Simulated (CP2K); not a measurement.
**PM3 run of [SnH5]− (SMILES [H][Sn-]([H])([H])([H])[H])**

What is the energy change on altering one bond length of [SnH5]− at PM3? 

Program for the calculation: CP2K 2026.2.

2 further runs of the same task are left out: 2 set aside as unsound or not needed.

## 1. The structure to begin with

[SnH5]− has 6 atoms, charge -1, and is taken as a singlet. As SMILES, `[H][Sn-]([H])([H])([H])[H]`. The shape comes from GFN2-xTB, which is rough for such elements, and wasn't checked as a minimum.

Bond lengths: Sn1–H2 1.885 Å, Sn1–H3 1.889 Å, Sn1–H4 1.782 Å, Sn1–H5 1.783 Å, Sn1–H6 1.782 Å. Angles: H2–Sn1–H3 179.8°, H2–Sn1–H4 90.0°, H2–Sn1–H5 89.9°, H2–Sn1–H6 90.0°, H3–Sn1–H4 90.0°, H3–Sn1–H5 89.9°, H3–Sn1–H6 90.2°, H4–Sn1–H5 120.0°, H4–Sn1–H6 120.0°, H5–Sn1–H6 119.9°.

## 2. The energy at PM3

job.inp

```
&GLOBAL
 PROJECT job
 RUN_TYPE ENERGY
 PRINT_LEVEL MEDIUM
&END GLOBAL

&FORCE_EVAL
 METHOD QUICKSTEP
 &DFT
  CHARGE -1
  MULTIPLICITY 1
  # Quickstep
  &QS
   METHOD PM3
   EPS_DEFAULT 1.0E-10
   &SE
    &COULOMB
     CUTOFF [angstrom] 50
     RC_RANGE [angstrom] 0
    &END COULOMB
    &EXCHANGE
     CUTOFF [angstrom] 50
     RC_RANGE [angstrom] 0
    &END EXCHANGE
   &END SE
  &END QS
  &POISSON
   PERIODIC NONE
   POISSON_SOLVER ANALYTIC
  &END POISSON
  # SCF settings
  &SCF
   SCF_GUESS ATOMIC
   EPS_SCF 1.0E-07
   MAX_SCF 80
   ADDED_MOS 8
   &DIAGONALIZATION
    ALGORITHM STANDARD
   &END DIAGONALIZATION
   &MIXING
    METHOD DIRECT_P_MIXING
    ALPHA 0.4
   &END MIXING
  &END SCF
  &PRINT
   &MOMENTS
    PERIODIC F
    REFERENCE COM
    MAX_MOMENT 1
   &END MOMENTS
   &MO ON
    ENERGIES T
    OCCUPATION_NUMBERS T
    NDIGITS 6
    &EACH
     QS_SCF 0
    &END EACH
    ADD_LAST NUMERIC
   &END MO
   &HIRSHFELD OFF
   &END HIRSHFELD
  &END PRINT
 &END DFT
 &SUBSYS
  # box in angstrom
  &CELL
   ABC [angstrom] 10.7 11.1 11.8
   PERIODIC NONE
  &END CELL
  &COORD
   Sn     0.000450    -0.001410     0.000420
   H     -0.020070    -0.006290     1.885790
   H      0.020250     0.010720    -1.888030
   H      1.782780     0.010780     0.018860
   H     -0.902470     1.535970    -0.003420
   H     -0.880950    -1.549760    -0.013620
  &END COORD
  &TOPOLOGY
   &CENTER_COORDINATES
   &END CENTER_COORDINATES
  &END TOPOLOGY
 &END SUBSYS
&END FORCE_EVAL
```

Run with:

```console
$ OMP_NUM_THREADS=1 cp2k.psmp job.inp > job.out
```

The log of the run:

```text
CP2K| version string:                                       CP2K version 2026.2
[...]
 GLOBAL| Method name                                                        CP2K
[...]
 GLOBAL| Run type                                                         ENERGY
[...]
 *** WARNING in qs_environment.F:2210 :: More added MOs requested than     ***
 *** available. The full set of unoccupied MOs will be used. Use           ***
 *** 'ADDED_MOS -1' to always use all available MOs and to get rid of this ***
[...]
                             - Atoms:                                          6
[...]
                             - Spherical basis functions:                      9
[...]
 Number of electrons:                                                         10
[...]
     1 P_Mix/Diag. 0.40E+00    0.0     0.81582296        -4.2589048089 -4.26E+00
[...]
    22 DIIS/Diag.  0.51E-07    0.0     0.00000010        -5.7181886020  9.77E-15
  *** SCF run converged in    22 steps ***
  Core-core repulsion energy [eV]:                            185.22929116303115
  Core Hamiltonian energy [eV]:                              -206.00939654923945
  Two-electron integral energy [eV]:                         -269.63943925438917
  Electronic energy [eV]:                                    -340.82911617643401
  Total energy [eV]:                                         -155.59982501340289
  Atomic reference energy [eV]:                               158.68205397838710
  Heat of formation [kcal/mol]:                                71.07789410737146
[...]
 SE_DIPOLE| Moment [Debye]         -0.00210426       0.02026058      -0.00812011
 SE_DIPOLE| Derivative [a.u.]       0.00000000       0.00000000       0.00000000
 ENERGY| Total FORCE_EVAL ( QS ) energy [hartree]             -5.718188602007198
[...]
```

Run time: 0.4 s. Hardware: 1 thread of Arm Neoverse N1, shared host; peak memory 0.14 GiB.

## 3. The distorted shape at the same level

mol.inp

```
&GLOBAL
   PROJECT_NAME mol
   RUN_TYPE ENERGY
   PRINT_LEVEL MEDIUM
&END
&FORCE_EVAL
   METHOD Quickstep
   &DFT
      CHARGE -1
      MULTIPLICITY 1
      &QS
         METHOD PM3
         EPS_DEFAULT 1.0E-10
         &SE
            &COULOMB
               CUTOFF [angstrom] 50
               RC_RANGE [angstrom] 0
            &END
            &EXCHANGE
               CUTOFF [angstrom] 50
               RC_RANGE [angstrom] 0
            &END
         &END
      &END
      &POISSON
         PERIODIC NONE
         POISSON_SOLVER ANALYTIC
      &END
      &SCF
         SCF_GUESS ATOMIC
         EPS_SCF 1.0E-07
         MAX_SCF 80
         ADDED_MOS 8
         &DIAGONALIZATION
            ALGORITHM STANDARD
         &END
         &MIXING
            METHOD DIRECT_P_MIXING
            ALPHA 0.4
         &END
      &END
      &PRINT
         &MOMENTS
            PERIODIC F
            REFERENCE COM
            MAX_MOMENT 1
         &END
         &MO ON
            ENERGIES T
            OCCUPATION_NUMBERS T
            NDIGITS 6
            &EACH
               QS_SCF 0
            &END
            ADD_LAST NUMERIC
         &END
         &HIRSHFELD OFF
         &END
      &END
   &END
   &SUBSYS
      &CELL
         ABC [angstrom] 10.8 11.4 11.8
         PERIODIC NONE
      &END
      &COORD
         Sn     0.176711     0.308226     0.003228
         H      0.156191     0.303346     1.888598
         H      0.196511     0.320356    -1.885222
         H      1.959041     0.320416     0.021668
         H     -0.726209     1.845606    -0.000612
         H     -0.880950    -1.549760    -0.013620
      &END
      &TOPOLOGY
         &CENTER_COORDINATES
         &END
      &END
   &END
&END
```

Run with:

```console
$ OMP_NUM_THREADS=1 cp2k.psmp -i mol.inp > mol.out 2>&1
```

The log of the run:

```text
CP2K| version string:                                       CP2K version 2026.2
[...]
 GLOBAL| Method name                                                        CP2K
[...]
 GLOBAL| Run type                                                         ENERGY
[...]
 *** WARNING in qs_environment.F:2210 :: More added MOs requested than     ***
 *** available. The full set of unoccupied MOs will be used. Use           ***
 *** 'ADDED_MOS -1' to always use all available MOs and to get rid of this ***
[...]
                             - Atoms:                                          6
[...]
                             - Spherical basis functions:                      9
[...]
 Number of electrons:                                                         10
[...]
     1 P_Mix/Diag. 0.40E+00    0.0     0.81017333        -4.2785012846 -4.28E+00
[...]
    21 DIIS/Diag.  0.45E-07    0.0     0.00000005        -5.6897319401 -1.51E-14
  *** SCF run converged in    21 steps ***
  Core-core repulsion energy [eV]:                            179.77672967761615
  Core Hamiltonian energy [eV]:                              -206.86396253169960
  Two-electron integral energy [eV]:                         -255.47649401519570
  Electronic energy [eV]:                                    -334.60220953929746
  Total energy [eV]:                                         -154.82547986168129
  Atomic reference energy [eV]:                               158.68205397838710
  Heat of formation [kcal/mol]:                                88.93471893183934
[...]
 SE_DIPOLE| Moment [Debye]         -0.43786893      -0.74842292      -0.01433113
 SE_DIPOLE| Derivative [a.u.]       0.00000000       0.00000000       0.00000000
 ENERGY| Total FORCE_EVAL ( QS ) energy [hartree]             -5.689731940052646
[...]
```

It took 0.4 s on 1 thread of Arm Neoverse N1, shared host; peak memory 0.14 GiB.

## 4. Outcome

At PM3:

| quantity | value |
| --- | --- |
| first shape: total energy | -5.71819 Eh |
| first shape: HOMO energy | -1.97 eV |
| first shape: LUMO energy | 5.28 eV |
| first shape: HOMO–LUMO gap | 7.25 eV |
| first shape: heat of formation | 71.1 kcal/mol |
| distorted shape: total energy | -5.68973 Eh |
| distorted shape: HOMO energy | -2.06 eV |
| distorted shape: LUMO energy | 4.89 eV |
| distorted shape: HOMO–LUMO gap | 6.96 eV |
| distorted shape: heat of formation | 88.9 kcal/mol |
| energy change with the Sn1–H6 bond stretched from 1.782 to 2.138 Å | 0.774 eV |

What this shows: With the Sn1–H6 bond stretched from 1.782 to 2.138 Å the energy rises by 0.77 eV (74.7 kJ/mol). The first shape isn't relaxed at this level, so the change isn't measured from a minimum.
